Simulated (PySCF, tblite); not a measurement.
# C₃H₁₅MgN₃ (+2), an ion with solvent molecules as drawn: interaction energy, NMR shifts and electronic excitations

What interaction energy, NMR shifts and electronic excitations should one expect for `[Mg+2]` with 3 × `CN`?

Programs: tblite 0.8.0 and PySCF 2.14.0. All values are calculated, for the isolated system unless a continuum is named. Atoms count from 0, parts from 1.

### Step 1. Starting point

22 atoms, charge 2, multiplicity 1; geometry: rigid parts in contact. Parts: 1 = atom 0, `[Mg+2]`, charge 2; 2 = atoms 1–7, `CN`, charge 0; 3 = atoms 8–14, `CN`, charge 0; 4 = atoms 15–21, `CN`, charge 0.

### Step 2. Docking the parts with GFN2-xTB

The job: settings as JSON, then the geometry in Å.

```
{"job": {"kind": "dock", "xc": "GFN2-xTB", "basis": "xTB"}, "charge": 2, "multiplicity": 1, "parts": [{"atoms": "0-0", "charge": 2, "multiplicity": 1}, {"atoms": "1-7", "charge": 0, "multiplicity": 1}, {"atoms": "8-14", "charge": 0, "multiplicity": 1}, {"atoms": "15-21", "charge": 0, "multiplicity": 1}]}
Mg     0.467861     0.272350     0.437679
C      0.185212     0.222977    -2.780658
N     -0.674050     0.580744    -3.792750
H     -0.294887     0.187541    -1.650889
H      0.549836    -0.794316    -2.937903
H      1.007216     0.943109    -2.723556
H     -0.850909     1.561893    -3.963264
H     -1.416706    -0.045023    -4.074907
C      0.423619    -1.966604     2.505950
N      0.538205    -0.487207     2.456467
H      1.323031    -2.427119     2.915374
H     -0.420165    -2.304974     3.115537
H      0.291826    -2.362393     1.498355
H     -0.322018    -0.116738     2.871798
H      1.284625    -0.234747     3.114343
C      3.154841    -0.767630    -0.135706
N      2.552171     0.580590     0.010570
H      2.578460    -1.379371    -0.840229
H      4.200714    -0.730797    -0.495171
H      3.166823    -1.303424     0.821338
H      3.135643     1.108372     0.670865
H      2.658049     1.085497    -0.875773
```

With the program's defaults for keys left out, this is: GFN2-xTB search for minima from random contacts, gas phase.

Launch:

```
$ OMP_NUM_THREADS=1 python cluster_run.py task.json out
```

The driver reads the jobs from task.json and runs them one after another.

Standard output:

```text
step      E/eV     max force
  0    -610.11928    0.437
  1    -610.13319    0.254
  2    -610.15099    0.271
  3    -610.15660    0.225
  4    -610.16612    0.211
  5    -610.17243    0.174
  6    -610.18048    0.188
  7    -610.18915    0.244
  8    -610.19896    0.280
  9    -610.20752    0.187
 10    -610.21545    0.192
 11    -610.22454    0.263
 12    -610.23378    0.237
 13    -610.23938    0.158
 14    -610.24234    0.127
 15    -610.24495    0.116
 16    -610.24879    0.209
 17    -610.25429    0.266
 18    -610.26024    0.214
 19    -610.26543    0.181
 20    -610.27075    0.168
 21    -610.27706    0.237
 22    -610.28413    0.255
 23    -610.29000    0.202
 24    -610.29517    0.182
 25    -610.30126    0.213
 26    -610.30882    0.342
 27    -610.31674    0.327
 28    -610.32264    0.186
 29    -610.32603    0.144
 30    -610.32944    0.181
 31    -610.33754    0.220
 32    -610.34781    0.227
 33    -610.36020    0.267
 34    -610.37297    0.303
 35    -610.38961    0.391
 36    -610.40779    0.439
 37    -610.43464    0.365
 38    -610.44832    0.257
 39    -610.46129    0.224
 40    -610.47337    0.269
 41    -610.48467    0.230
 42    -610.49289    0.287
 43    -610.49795    0.217
 44    -610.50454    0.199
 45    -610.51342    0.208
 46    -610.51978    0.158
 47    -610.52465    0.143
 48    -610.53049    0.156
 49    -610.53663    0.175
 50    -610.54339    0.256
 51    -610.54901    0.267
 52    -610.55412    0.211
 53    -610.55941    0.155
 54    -610.56514    0.221
 55    -610.57065    0.195
 56    -610.57456    0.106
 57    -610.57687    0.107
 58    -610.57918    0.140
 59    -610.58293    0.201
 60    -610.58823    0.197
 61    -610.59444    0.175
 62    -610.60107    0.198
 63    -610.60939    0.233
 64    -610.62112    0.366
 65    -610.63535    0.375
 66    -610.64932    0.245
 67    -610.66087    0.264
 68    -610.67161    0.283
 69    -610.68455    0.395
 70    -610.70627    0.372
 71    -610.72494    0.345
 72    -610.74825    0.273
 73    -610.75751    0.279
 74    -610.76938    0.290
 75    -610.77980    0.252
 76    -610.78962    0.193
 77    -610.79964    0.200
 78    -610.81165    0.321
 79    -610.82122    0.329
 80    -610.83918    0.271
 81    -610.85601    0.327
 82    -610.88498    0.350
 83    -610.90003    0.407
 84    -610.92827    0.452
 85    -610.95049    0.497
 86    -610.98739    0.578
 87    -611.00724    0.539
 88    -611.04681    0.656
 89    -611.08177    0.585
 90    -611.10186    0.421
 91    -611.12456    0.403
 92    -611.14594    0.355
 93    -611.16488    0.385
 94    -611.18901    0.394
 95    -611.20657    0.373
 96    -611.21596    0.305
 97    -611.21703    0.543
 98    -611.22747    0.209
 99    -611.23316    0.163
100    -611.24143    0.219
101    -611.24640    0.196
102    -611.25080    0.214
103    -611.25642    0.191
104    -611.26396    0.183
105    -611.27024    0.213
106    -611.28165    0.275
107    -611.29384    0.309
108    -611.30868    0.240
109    -611.32050    0.270
110    -611.33721    0.310
111    -611.34883    0.411
112    -611.37265    0.515
113    -611.39212    0.356
114    -611.41420    0.287
115    -611.43265    0.281
116    -611.44924    0.238
117    -611.46247    0.251
118    -611.47816    0.272
119    -611.48806    0.338
120    -611.49883    0.391
121    -611.51433    0.363
122    -611.53908    0.418
123    -611.55651    0.391
124    -611.58110    0.291
125    -611.59070    0.359
126    -611.60756    0.445
127    -611.62167    0.297
128    -611.62991    0.288
129    -611.63862    0.270
130    -611.64529    0.293
131    -611.65238    0.226
132    -611.65757    0.217
133    -611.66129    0.236
134    -611.66620    0.151
135    -611.67040    0.136
136    -611.67407    0.174
137    -611.67840    0.169
138    -611.68274    0.105
139    -611.68506    0.123
140    -611.68747    0.144
141    -611.69052    0.140
142    -611.69916    0.155
143    -611.70326    0.158
144    -611.71007    0.198
145    -611.71772    0.220
146    -611.72305    0.242
147    -611.73220    0.181
148    -611.73666    0.179
149    -611.74167    0.139
150    -611.74436    0.142
151    -611.74763    0.109
152    -611.74986    0.089
153    -611.75203    0.124
154    -611.75514    0.141
155    -611.75877    0.135
156    -611.76218    0.144
157    -611.76658    0.180
158    -611.77206    0.283
159    -611.77950    0.300
160    -611.78562    0.213
161    -611.79157    0.207
162    -611.79482    0.217
163    -611.80034    0.224
164    -611.80761    0.190
165    -611.81237    0.140
166    -611.81641    0.159
167    -611.81997    0.241
168    -611.82351    0.175
169    -611.82696    0.120
170    -611.83045    0.088
171    -611.83437    0.139
172    -611.83842    0.122
173    -611.84279    0.168
174    -611.84773    0.173
175    -611.85343    0.160
176    -611.85947    0.216
177    -611.86502    0.183
178    -611.87043    0.204
179    -611.87467    0.222
180    -611.87959    0.186
181    -611.88410    0.157
182    -611.88989    0.188
183    -611.89424    0.173
184    -611.89825    0.156
185    -611.90172    0.113
186    -611.90442    0.126
187    -611.90819    0.216
188    -611.91169    0.170
189    -611.91661    0.166
190    -611.92214    0.110
191    -611.92675    0.108
192    -611.92861    0.116
193    -611.93173    0.135
194    -611.93436    0.133
195    -611.93837    0.099
196    -611.94120    0.108
197    -611.94404    0.136
198    -611.94640    0.121
199    -611.95067    0.148
200    -611.95525    0.139
201    -611.95525    0.139
202    -611.97886    0.182
203    -611.98572    0.103
204    -611.99066    0.071
205    -611.99498    0.083
206    -611.99881    0.091
207    -612.00253    0.090
208    -612.00607    0.094
209    -612.00958    0.089
210    -612.01299    0.090
211    -612.01635    0.084
212    -612.01963    0.098
213    -612.02291    0.092
214    -612.02614    0.090
215    -612.02933    0.090
216    -612.03253    0.087
217    -612.03561    0.087
218    -612.03876    0.085
219    -612.04178    0.083
220    -612.04484    0.085
221    -612.04786    0.080
222    -612.05082    0.086
223    -612.05379    0.078
224    -612.05672    0.082
225    -612.05961    0.078
226    -612.06250    0.081
227    -612.06534    0.077
228    -612.06817    0.079
229    -612.07096    0.077
230    -612.07374    0.076
231    -612.07646    0.076
232    -612.07915    0.074
233    -612.08183    0.074
234    -612.08451    0.073
235    -612.08716    0.072
236    -612.08978    0.071
237    -612.09239    0.070
238    -612.09497    0.069
239    -612.09752    0.069
240    -612.10006    0.067
241    -612.10256    0.067
242    -612.10506    0.066
243    -612.10751    0.066
244    -612.10997    0.065
245    -612.11238    0.064
246    -612.11479    0.063
247    -612.11716    0.062
248    -612.11952    0.061
249    -612.12186    0.060
250    -612.12418    0.060
251    -612.12647    0.059
252    -612.12875    0.058
253    -612.13101    0.057
254    -612.13324    0.057
255    -612.13546    0.056
256    -612.13765    0.055
257    -612.13983    0.054
258    -612.14199    0.054
259    -612.14413    0.053
260    -612.14625    0.052
261    -612.14835    0.051
262    -612.15044    0.051
263    -612.15250    0.050
264    -612.15455    0.049
265    -612.15658    0.049
266    -612.15859    0.047
267    -612.16058    0.047
268    -612.16256    0.046
269    -612.16452    0.046
270    -612.16646    0.045
271    -612.16838    0.044
272    -612.17029    0.044
273    -612.17218    0.042
274    -612.17405    0.043
275    -612.17590    0.041
276    -612.17774    0.042
277    -612.17956    0.041
278    -612.18137    0.041
279    -612.18316    0.041
280    -612.18493    0.040
281    -612.18669    0.040
282    -612.18669    0.040
283    -612.18862    0.118
284    -612.18958    0.045
285    -612.19041    0.040
286    -612.19209    0.032
287    -612.19364    0.036
288    -612.19517    0.046
289    -612.19668    0.053
290    -612.19818    0.058
291    -612.19967    0.061
292    -612.20116    0.065
293    -612.20263    0.065
294    -612.20409    0.067
295    -612.20555    0.067
296    -612.20700    0.069
297    -612.20844    0.067
298    -612.20987    0.070
299    -612.21129    0.069
300    -612.21271    0.070
301    -612.21410    0.070
302    -612.21550    0.070
303    -612.21688    0.070
304    -612.21826    0.069
305    -612.21963    0.069
306    -612.22098    0.069
307    -612.22233    0.068
308    -612.22367    0.069
309    -612.22500    0.067
310    -612.22632    0.069
311    -612.22763    0.065
312    -612.22894    0.067
313    -612.23023    0.066
314    -612.23151    0.065
315    -612.23278    0.065
316    -612.23406    0.064
317    -612.23531    0.064
318    -612.23656    0.063
319    -612.23780    0.063
320    -612.23903    0.063
321    -612.24026    0.062
322    -612.24147    0.062
323    -612.24268    0.061
324    -612.24388    0.060
325    -612.24507    0.060
326    -612.24625    0.060
327    -612.24743    0.059
328    -612.24859    0.059
329    -612.24975    0.058
330    -612.25090    0.058
331    -612.25204    0.056
332    -612.25318    0.057
333    -612.25430    0.056
334    -612.25542    0.056
335    -612.25653    0.055
336    -612.25764    0.055
337    -612.25873    0.055
338    -612.25982    0.054
339    -612.26090    0.054
340    -612.26197    0.053
341    -612.26304    0.053
342    -612.26410    0.052
343    -612.26516    0.052
344    -612.26620    0.051
345    -612.26724    0.052
346    -612.26828    0.051
347    -612.26930    0.051
348    -612.27033    0.050
349    -612.27134    0.050
350    -612.27235    0.049
351    -612.27335    0.049
352    -612.27434    0.048
353    -612.27533    0.048
354    -612.27631    0.048
355    -612.27729    0.048
356    -612.27826    0.047
357    -612.27922    0.047
358    -612.28018    0.046
359    -612.28113    0.046
360    -612.28207    0.046
361    -612.28301    0.045
362    -612.28394    0.045

distinct minima (kcal/mol above the lowest): 0.00
binding energy -662.372 kcal/mol
```

Hardware: 1 thread of AMD EPYC 9R45, shared host.

The steps of the relaxation:

```tsv
step	energy from step 0 (eV)	largest force (eV/Å)
0	0.0000	0.4363
15	-0.1257	0.1165
30	-0.2102	0.1808
45	-0.3941	0.2081
60	-0.4689	0.1968
75	-0.6605	0.2518
90	-0.9826	0.4216
105	-1.1510	0.2136
120	-1.3795	0.3910
135	-1.5511	0.1357
150	-1.6251	0.1426
165	-1.6931	0.1396
180	-1.7603	0.1860
195	-1.8191	0.0986
210	-1.8937	0.0903
225	-1.9403	0.0781
240	-1.9808	0.0675
255	-2.0162	0.0555
270	-2.0472	0.0450
285	-2.0711	0.0394
300	-2.0934	0.0701
315	-2.1135	0.0647
330	-2.1316	0.0582
345	-2.1480	0.0517
360	-2.1628	0.0463
362	-2.1647	0.0451
```

Close pairs (by a distance rule), those that changed most:

```tsv
bond	before (Å)	after (Å)	change (Å)
C1–H3	1.228	46.431	+45.203
Mg0–H3	2.225	1.547	-0.678
C1–N2	1.375	1.263	-0.112
C15–N16	1.484	1.470	-0.014
C8–N9	1.485	1.471	-0.014
C15–H18	1.107	1.094	-0.013
N2–H7	1.011	1.024	+0.012
N2–H6	1.011	1.024	+0.012
```

The optimiser stopped before its force threshold, so this is no minimum, and what follows inherits that.

The start already departs from the parts as drawn, at Mg0–N9, Mg0–N16.

Bonds of the start that broke: C1–H3.

Bonds that formed: Mg0–H3.

Contacts between the parts in the structure taken on (a selection, picked against the atoms' radii; other short pairs can be missing):

```tsv
atoms	distance (Å)	kind (by distance and angle)	angle (°)
Mg0···H3	1.55	bonding distance	–
Mg0···N9	2.16	bonding distance	–
Mg0···N16	2.16	bonding distance	–
Mg0···C8	2.85	inside the van der Waals sum	–
Mg0···C15	2.86	inside the van der Waals sum	–
Mg0···H14	2.74	inside the van der Waals sum	–
```

### Step 3. Interaction energy: PBE0-D3(BJ)/def2-SVP

The job: settings as JSON, then the geometry in Å.

```
{"job": {"kind": "inter", "xc": "PBE0", "basis": "def2-SVP", "disp": "d3bj", "pairs": true}, "charge": 2, "multiplicity": 1, "parts": [{"atoms": "0-0", "charge": 2, "multiplicity": 1}, {"atoms": "1-7", "charge": 0, "multiplicity": 1}, {"atoms": "8-14", "charge": 0, "multiplicity": 1}, {"atoms": "15-21", "charge": 0, "multiplicity": 1}]}
Mg     7.298893    -1.779971    10.808262
C    -16.041859     3.244660   -30.797492
N    -16.660846     3.735545   -31.782450
H      6.644160    -1.488253     9.437082
H    -14.955261     3.250552   -30.757109
H    -16.576795     2.802334   -29.960504
H    -17.683078     3.738018   -31.836192
H    -16.171766     4.155626   -32.577426
C      4.966826    -2.203451    12.393801
N      6.397222    -2.414184    12.662002
H      4.689509    -2.726715    11.472286
H      4.333779    -2.569559    13.208817
H      4.776728    -1.133940    12.256991
H      6.634519    -1.916267    13.521729
H      6.531048    -3.404214    12.877352
C     10.021972    -1.115843    10.246679
N      9.375572    -1.771805    11.392137
H      9.620574    -0.104706    10.133229
H     11.106911    -1.047868    10.367364
H      9.805429    -1.680151     9.333937
H      9.799516    -2.694531    11.504862
H      9.627443    -1.254158    12.236789
```

Level: PBE0-D3(BJ)/def2-SVP interaction energy, counterpoise and uncorrected, gas phase.

Standard output:

```text
part 1, own basis, geometry of the cluster
coarse grid: 1624 points
cycle   1  E = -199.0375481408  dE =  8.231e-01  |g| = 1.067e-01  |ddm| = 1.797e+00
cycle   2  E = -199.0395882399  dE = -2.040e-03  |g| = 1.636e-02  |ddm| = 8.872e-02
cycle   3  E = -199.0396353571  dE = -4.712e-05  |g| = 8.613e-05  |ddm| = 1.303e-02
cycle   4  E = -199.0396353584  dE = -1.338e-09  |g| = 1.330e-06  |ddm| = 7.959e-05
final grid: 11536 points
cycle   5  E = -199.0564055709  dE = -4.804e-07  |g| = 2.407e-04  |ddm| = 1.545e-03
cycle   6  E = -199.0564055810  dE = -1.013e-08  |g| = 3.624e-05  |ddm| = 2.184e-04
cycle   7  E = -199.0564055812  dE = -2.317e-10  |g| = 6.441e-08  |ddm| = 2.857e-05
converged SCF energy = -199.0564055812

part 2, own basis, geometry of the cluster
coarse grid: 5248 points
cycle   1  E = -95.2328299107  dE =  3.794e-01  |g| = 2.803e-01  |ddm| = 2.309e+00
cycle   2  E = -94.5948467385  dE =  6.380e-01  |g| = 9.611e-01  |ddm| = 2.306e+00
cycle   3  E = -94.7232730268  dE = -1.284e-01  |g| = 6.658e-01  |ddm| = 3.038e-01
cycle   4  E = -95.1759610984  dE = -4.527e-01  |g| = 5.194e-01  |ddm| = 2.365e+00
cycle   5  E = -95.1719583449  dE =  4.003e-03  |g| = 5.299e-01  |ddm| = 4.032e-02
cycle   6  E = -95.1750510943  dE = -3.093e-03  |g| = 5.228e-01  |ddm| = 1.548e-02
cycle   7  E = -94.7193615989  dE =  4.557e-01  |g| = 6.822e-01  |ddm| = 2.373e+00
cycle   8  E = -94.7242313398  dE = -4.870e-03  |g| = 6.692e-01  |ddm| = 1.911e-02
cycle   9  E = -94.7302237081  dE = -5.992e-03  |g| = 6.535e-01  |ddm| = 1.981e-02
cycle  10  E = -95.1240494927  dE = -3.938e-01  |g| = 6.347e-01  |ddm| = 2.396e+00
cycle  11  E = -95.1281243931  dE = -4.075e-03  |g| = 6.260e-01  |ddm| = 1.525e-02
...
cycle 183  E = -94.7202934905  dE =  4.500e-01  |g| = 7.082e-01  |ddm| = 2.334e+00
cycle 184  E = -94.6447151580  dE =  7.558e-02  |g| = 8.745e-01  |ddm| = 2.147e-01
cycle 185  E = -94.6282471373  dE =  1.647e-02  |g| = 9.044e-01  |ddm| = 5.607e-02
cycle 186  E = -94.6170383308  dE =  1.121e-02  |g| = 9.249e-01  |ddm| = 3.040e-02
cycle 187  E = -94.6338895721  dE = -1.685e-02  |g| = 8.896e-01  |ddm| = 3.430e-02
cycle 188  E = -94.6404916399  dE = -6.602e-03  |g| = 8.755e-01  |ddm| = 1.391e-02
cycle 189  E = -94.6535923014  dE = -1.310e-02  |g| = 8.493e-01  |ddm| = 3.271e-02
cycle 190  E = -95.1523372884  dE = -4.987e-01  |g| = 5.667e-01  |ddm| = 2.348e+00
not converged; second-order solver
second-order solver failed: KeyError
SCF not converged, last energy = -95.1523372884

part 3, own basis, geometry of the cluster
coarse grid: 5248 points
cycle   1  E = -95.6326803798  dE = -3.924e-02  |g| = 3.176e-01  |ddm| = 2.304e+00
cycle   2  E = -95.6262313697  dE =  6.449e-03  |g| = 3.695e-01  |ddm| = 6.078e-01
cycle   3  E = -95.6570230430  dE = -3.079e-02  |g| = 2.971e-02  |ddm| = 3.287e-01
cycle   4  E = -95.6571875810  dE = -1.645e-04  |g| = 1.002e-02  |ddm| = 2.841e-02
cycle   5  E = -95.6572092143  dE = -2.163e-05  |g| = 2.939e-03  |ddm| = 9.767e-03
cycle   6  E = -95.6572112755  dE = -2.061e-06  |g| = 1.795e-04  |ddm| = 2.373e-03
final grid: 49064 points
cycle   7  E = -95.6656332373  dE = -1.053e-05  |g| = 5.861e-03  |ddm| = 1.325e-02
cycle   8  E = -95.6656305924  dE =  2.645e-06  |g| = 6.816e-03  |ddm| = 1.081e-02
cycle   9  E = -95.6656416461  dE = -1.105e-05  |g| = 3.636e-04  |ddm| = 5.859e-03
cycle  10  E = -95.6656416732  dE = -2.710e-08  |g| = 1.062e-04  |ddm| = 3.251e-04
cycle  11  E = -95.6656416757  dE = -2.462e-09  |g| = 1.193e-05  |ddm| = 8.616e-05
cycle  12  E = -95.6656416757  dE = -3.519e-11  |g| = 7.613e-07  |ddm| = 1.493e-05
converged SCF energy = -95.6656416757

part 4, own basis, geometry of the cluster
coarse grid: 5248 points
cycle   1  E = -95.6325994527  dE = -3.743e-02  |g| = 3.179e-01  |ddm| = 2.305e+00
cycle   2  E = -95.6261733423  dE =  6.426e-03  |g| = 3.696e-01  |ddm| = 6.081e-01
cycle   3  E = -95.6569932276  dE = -3.082e-02  |g| = 2.976e-02  |ddm| = 3.289e-01
cycle   4  E = -95.6571582631  dE = -1.650e-04  |g| = 1.004e-02  |ddm| = 2.848e-02
cycle   5  E = -95.6571799757  dE = -2.171e-05  |g| = 2.931e-03  |ddm| = 9.775e-03
cycle   6  E = -95.6571820242  dE = -2.049e-06  |g| = 1.795e-04  |ddm| = 2.368e-03
final grid: 49064 points
cycle   7  E = -95.6656297233  dE = -1.042e-05  |g| = 5.914e-03  |ddm| = 1.294e-02
cycle   8  E = -95.6656270605  dE =  2.663e-06  |g| = 6.875e-03  |ddm| = 1.098e-02
cycle   9  E = -95.6656383049  dE = -1.124e-05  |g| = 3.700e-04  |ddm| = 5.906e-03
cycle  10  E = -95.6656383330  dE = -2.811e-08  |g| = 1.092e-04  |ddm| = 3.333e-04
cycle  11  E = -95.6656383356  dE = -2.594e-09  |g| = 1.203e-05  |ddm| = 8.754e-05
cycle  12  E = -95.6656383356  dE = -3.729e-11  |g| = 8.809e-07  |ddm| = 1.790e-05
converged SCF energy = -95.6656383356

part 1, own basis, relaxed alone: E = -199.0564055812 (as before)

part 2, own basis, relaxed alone
coarse grid: 5248 points
cycle   1  E = -95.6319453397  dE = -1.073e-02  |g| = 3.241e-01  |ddm| = 2.317e+00
cycle   2  E = -95.6251136454  dE =  6.832e-03  |g| = 3.772e-01  |ddm| = 6.167e-01
cycle   3  E = -95.6571188228  dE = -3.201e-02  |g| = 2.803e-02  |ddm| = 3.329e-01
cycle   4  E = -95.6572647920  dE = -1.460e-04  |g| = 9.500e-03  |ddm| = 2.738e-02
cycle   5  E = -95.6572840069  dE = -1.921e-05  |g| = 2.877e-03  |ddm| = 9.306e-03
cycle   6  E = -95.6572859634  dE = -1.956e-06  |g| = 1.684e-04  |ddm| = 2.317e-03
final grid: 49064 points
cycle   7  E = -95.6661488868  dE = -9.860e-06  |g| = 5.794e-03  |ddm| = 1.204e-02
cycle   8  E = -95.6661463264  dE =  2.560e-06  |g| = 6.748e-03  |ddm| = 1.078e-02
cycle   9  E = -95.6661570883  dE = -1.076e-05  |g| = 3.501e-04  |ddm| = 5.748e-03
cycle  10  E = -95.6661571134  dE = -2.512e-08  |g| = 1.038e-04  |ddm| = 3.140e-04
cycle  11  E = -95.6661571158  dE = -2.326e-09  |g| = 1.210e-05  |ddm| = 8.260e-05
cycle  12  E = -95.6661571158  dE = -3.612e-11  |g| = 7.464e-07  |ddm| = 1.552e-05
converged SCF energy = -95.6661571158

part 3, own basis, relaxed alone: E = -95.6661571158 (as before)

part 4, own basis, relaxed alone: E = -95.6661571158 (as before)
```

Wall time 6.9 s (1 thread of AMD EPYC 9R45, shared host); peak memory 0.38 GiB.

Why it failed: The job runs 5 SCFs, and not all converged: the worst ends at a gradient of 5.7e-01 after 190 cycles. Numbers from the part that failed are no properties of the molecule.

The likelier root: H3 lies 46 Å from the rest of its part, so a closed-shell part as drawn is torn, and the parts need drawing anew.

(Continued in part 2 of 3.)
